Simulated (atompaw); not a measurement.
**A PAW (atompaw) potential for arsenic, from input to tests**

Task: generate the file, and judge it by its logarithmic derivatives, its ghosts and its cutoff.

Program: atompaw 4.2.0.5. Reference atom: PBE, scalar-relativistic, spherical and spin-unpolarised. All values are calculated.

**1. Starting point**

The settings as typed:

* element: arsenic (As, Z = 33)
* type: PAW
* frozen core: [Ar]
* valence charge: 15
* reference configuration: 3d10 4s2 4p3
* partial waves: 4s (bound): rc 2.35 bohr; 4s channel at 0.3 Ry: rc 2.35 bohr; 4p (bound): rc 2.35 bohr; 4p channel at 4.9 Ry: rc 2.35 bohr; 3d (bound): rc 0.90 bohr; 3d channel at -0.4 Ry: rc 0.90 bohr
* local potential: bessel scheme, radius 1.70 bohr
* core correction: smooth core density matched at 1.95 bohr
* augmentation charge: gaussian compensation charge, radius 2.10 bohr; PAW radius 2.35 bohr; waves and projectors: custom rrkj vanderbiltortho

The outer shells as boxes (Hund's rule for the drawing; the calculation is spin-unpolarised):

```
[Ar] core
3d [↑↓][↑↓][↑↓][↑↓][↑↓]
4s [↑↓]
4p [↑ ][↑ ][↑ ]
```

An earlier all-electron run gives the scale for the radii.

All-electron outer shells of the reference configuration (PBE, scalar-relativistic, ld1.x):

```csv
shell,level (eV),outermost node (bohr),outermost maximum (bohr)
3s,-190.31,0.25,0.52
3p,-133.68,0.22,0.52
3d,-40.65,–,0.47
4s,-14.49,0.73,1.61
4p,-5.19,0.78,2.00
```

**2. Generation**

As.input reads:

```
As 33
GGA-PBE scalarrelativistic loggrid 1500 logderivrange -5 5 251
4 4 3 0 0 0
4 1 3
0 0 0
c
c
c
v
c
c
v
v
2
2.35 2.10 1.70 1.95
y
0.3
n
y
4.9
n
y
-0.4
n
custom rrkj vanderbiltortho gaussian
bessel
2.35
2.35
2.35
2.35
0.90
0.90
PWSCFOUT
UPFDX 0.0125d0 UPFXMIN -7.d0 UPFZMESH 33.d0
END
```

Run with:

```
$ atompaw < As.input > As.log
```

The output, the file As (summary file):

```text
 Completed calculations for As (AE)

 Exchange-correlation type: GGA, Perdew-Burke-Ernzerhof

 Radial integration grid is logarithmic 
 r0 =   2.5579037E-04 h =   8.4410822E-03   n =      1500 rmax =   8.0000000E+01

 Scalar relativistic calculation

 AEatom converged in  44 iterations
   nz     =  33.00
   delta  =       9.973323633594E-17

 All Electron Orbital energies:         
  n  l      occupancy      energy
  1  0      2.0000000E+00 -8.6136952E+02
  2  0      2.0000000E+00 -1.0927484E+02
  3  0      2.0000000E+00 -1.3987206E+01
  4  0      2.0000000E+00 -1.0653065E+00
  2  1      6.0000000E+00 -9.5816696E+01
  3  1      6.0000000E+00 -9.8251152E+00
  4  1      3.0000000E+00 -3.8182663E-01
  3  2      1.0000000E+01 -2.9873931E+00

 Total energy
   Total                    :    -4521.61307781470441

 ---
 Completed calculations for As (SC)

 Exchange-correlation type: GGA, Perdew-Burke-Ernzerhof

 Radial integration grid is logarithmic 
 r0 =   2.5579037E-04 h =   8.4410822E-03   n =      1500 rmax =   8.0000000E+01

 Scalar relativistic calculation

 SCatom converged in   2 iterations
   nz     =  33.00
   delta  =       8.498876756854E-17

 Valence Electron Orbital energies:         
  n  l      occupancy      energy
   4  0      2.0000000E+00 -1.0653065E+00
   4  1      3.0000000E+00 -3.8182663E-01
   3  2      1.0000000E+01 -2.9873931E+00

 Total energy
   Total                    :    -4521.61307781437154
   Valence                  :     -356.42937347159125

 PAW parameters: 
       lmax =            2
         rc =    2.3678693742213652     
        irc =         1083
   rc_shape =    2.1039191165506512     
    rc_vloc =    1.7036043846787690     
    rc_core =    1.9499866293751995     
   Vloc: truncated form - Vps(r)=A.sin(qr)/r for r<rc
   Projector type: RRKJ pseudization + Vanderbilt ortho.
   Gaussian compensation charge shape with gausstol =   1.0000E-04

 Number of basis functions     6
 No.   n  nodes  l      Energy         Cp coeff         Occ
  1    4    3    0   -0.1065307E+01  0.2392029E+02  0.2000000E+01
  2  999    4    0    0.3000000E+00  0.2484833E+00  0.0000000E+00
  3    4    2    1   -0.3818266E+00  0.7336366E+01  0.3000000E+01
  4  999    3    1    0.4900000E+01  0.1032727E+01  0.0000000E+00
  5    3    0    2   -0.2987393E+01 -0.1045747E+01  0.1000000E+02
  6  999    1    2   -0.4000000E+00 -0.1765961E+02  0.0000000E+00

 Eigenvalues of overlap operator (in the basis of projectors):
    1        7.21873607E-03
    2        9.03746890E-01
    3        2.18653227E+00
    4        2.97271791E+00
    5        9.08187414E+00
    6        2.68326602E+02

 Orbital leakage outside PAW augmentation regions
   orb  is_core?  %out_of_sphere
   1 0    T           0.00
   2 0    T           0.00
   3 0    T           0.00
   4 0    F          24.25
   2 1    T           0.00
   3 1    T           0.00
   4 1    F          49.83
   3 2    F           0.15

 Summary of PAW energies
   Total valence energy     :   -356.42945271987219
   Smooth energy            :    168.23581252163081
   One center               :   -524.66526524150299
   Smooth kinetic           :    133.34121983723139
   Vloc energy              :     35.13732834218539
   Smooth exch-corr         :    -17.01426196223289
   One-center xc            :   -150.19727280308248
```

Wall time 7.5 s (1 thread of Intel Xeon 6975P-C, shared host).

Partial waves on a coarse radial grid (AE all-electron, PS pseudo):

```csv
r (bohr),4p AE,4p PS,4s AE,4s PS
0.090,0.1655,0.0049,0.1477,0.0987
0.181,0.0754,0.0196,0.1751,0.1970
0.271,-0.1147,0.0433,-0.0976,0.2914
0.362,-0.2444,0.0756,-0.3137,0.3827
0.452,-0.2807,0.1149,-0.3764,0.4675
0.542,-0.2454,0.1599,-0.3161,0.5460
0.633,-0.1654,0.2100,-0.1818,0.6178
0.723,-0.0648,0.2624,-0.0185,0.6808
0.813,0.0422,0.3160,0.1480,0.7352
0.904,0.1477,0.3698,0.3036,0.7811
0.994,0.2443,0.4213,0.4371,0.8174
1.085,0.3315,0.4703,0.5487,0.8450
1.175,0.4066,0.5146,0.6360,0.8635
1.265,0.4705,0.5540,0.7017,0.8737
1.356,0.5242,0.5883,0.7489,0.8762
1.446,0.5676,0.6164,0.7789,0.8716
1.537,0.6022,0.6388,0.7949,0.8606
1.627,0.6284,0.6553,0.7990,0.8443
1.717,0.6473,0.6665,0.7934,0.8234
1.808,0.6599,0.6729,0.7798,0.7986
1.898,0.6668,0.6750,0.7601,0.7711
1.988,0.6689,0.6735,0.7357,0.7415
2.079,0.6667,0.6689,0.7075,0.7101
2.169,0.6611,0.6618,0.6771,0.6779
2.260,0.6523,0.6525,0.6447,0.6448
2.350,0.6413,0.6413,0.6118,0.6118
```

**3. Scattering by logarithmic derivatives**

Taken from the files of the generation run. The phase is arctan(r·u′/u) with u = r·R, unwrapped, with energies in Ry. A pole is an energy at which the radial function vanishes at the test radius. The pseudo phase is shifted by a multiple of π to meet the all-electron one at the reference energy. Levels narrower than the energy grid can be missing from the poles. The last column is the largest difference on the grid between −1 and +1 Ry.

| channel | radius (bohr) | reference (Ry) | poles AE | poles PS | window around the reference with phases within 0.05 rad (Ry) | largest difference near zero (rad) |
| --- | --- | --- | --- | --- | --- | --- |
| s | 2.37 | -1.07 | 0.07 | 0.07 | below 2.8 | 0.000 |
| p | 2.37 | -0.38 | 1.36 | 1.35 | the whole range | 0.002 |
| d | 2.37 | -2.99 | -2.96, 3.62 | -2.96, 3.65 | the whole range | 0.002 |

Phases (rad) along the scan:

```csv
E (Ry),d AE,d PS,s AE,s PS
-5.00,1.382,1.382,1.348,1.347
-4.52,1.371,1.371,1.331,1.329
-4.04,1.358,1.358,1.308,1.306
-3.56,1.339,1.339,1.276,1.275
-3.08,1.231,1.231,1.229,1.228
-2.60,-1.801,-1.801,1.151,1.150
-2.12,-1.835,-1.835,0.989,0.988
-1.64,-1.869,-1.869,0.492,0.491
-1.16,-1.913,-1.913,-0.791,-0.791
-0.68,-1.977,-1.977,-1.336,-1.336
-0.20,-2.081,-2.081,-1.514,-1.514
0.28,-2.282,-2.282,-1.606,-1.606
0.76,-2.756,-2.755,-1.670,-1.670
1.24,-3.646,-3.643,-1.726,-1.727
1.72,-4.220,-4.217,-1.785,-1.788
2.20,-4.460,-4.457,-1.857,-1.867
2.68,-4.582,-4.580,-1.964,-1.998
3.16,-4.659,-4.656,-2.152,-2.294
3.64,-4.714,-4.711,-2.562,-3.204
4.12,-4.761,-4.756,-3.380,-4.163
4.60,-4.805,-4.798,-4.024,-4.482
```

**4. Cutoff and ghost test in a Bessel basis**

A separate test, outside the generator: the pseudo-atom's Hamiltonian at the reference potential is diagonalised in spherical Bessel functions j_l(qr) that vanish at 20 bohr, with q² up to the cutoff.

All-electron valence levels (Ry): 4s -1.0653, 4p -0.3818, 3d -2.9874. The lowest levels of each channel (Ry) by cutoff; the last column sums, over occupied levels, occupation times the distance from the level at 400 Ry. A positive value at high cutoff is not a bound level.

```csv
cutoff (Ry),s #1,p #1,d #1,f #1,Σ f·Δε (mRy)
8,-1.0649,-0.3756,0.0584,0.1125,30476.6
15,-1.0653,-0.3818,0.0555,0.1125,30428.0
25,-1.0653,-0.3818,0.0130,0.1125,30002.5
40,-1.0653,-0.3819,-0.7498,0.1125,22374.5
55,-1.0653,-0.3819,-1.8111,0.1125,11761.5
90,-1.0653,-0.3819,-2.8711,0.1125,1161.9
120,-1.0653,-0.3819,-2.9798,0.1125,74.2
180,-1.0653,-0.3819,-2.9859,0.1125,13.9
200,-1.0653,-0.3819,-2.9867,0.1125,5.6
260,-1.0653,-0.3819,-2.9871,0.1125,1.8
300,-1.0653,-0.3819,-2.9872,0.1125,0.9
400,-1.0653,-0.3819,-2.9873,0.1125,0.0
```

The sum stays within 10 mRy from 200 Ry and within 1 mRy from 300 Ry. The sum leaves out empty levels, which can need more. Ghost test: no level below the all-electron spectrum of its channel (s, p, d, f tested).

**5. What came out**

```
                                                quantity                     value
               cutoffs for 10 and 1 mRy, occupied levels         200 Ry and 300 Ry
                                            bound ghosts                none found
largest phase difference near zero energy, channels read                 0.002 rad
         lowest eigenvalue of the overlap (Bessel basis)                 0.381 (s)
        share of valence orbitals outside the PAW sphere  4s 24 %, 4p 50 %, 3d 0 %
                                                UPF file                   written
```

**Reading.** By its cutoff, 200 Ry for the looser tolerance, it is very hard. The slowest occupied level is 3d: taken alone it needs 200 Ry to come within 1 mRy, against 12 Ry for 4p. No bound ghost shows below the valence levels. Near zero energy the phases of the channels with partial waves agree within 0.002 rad. These are tests on the free atom; a crystal test is still owed.
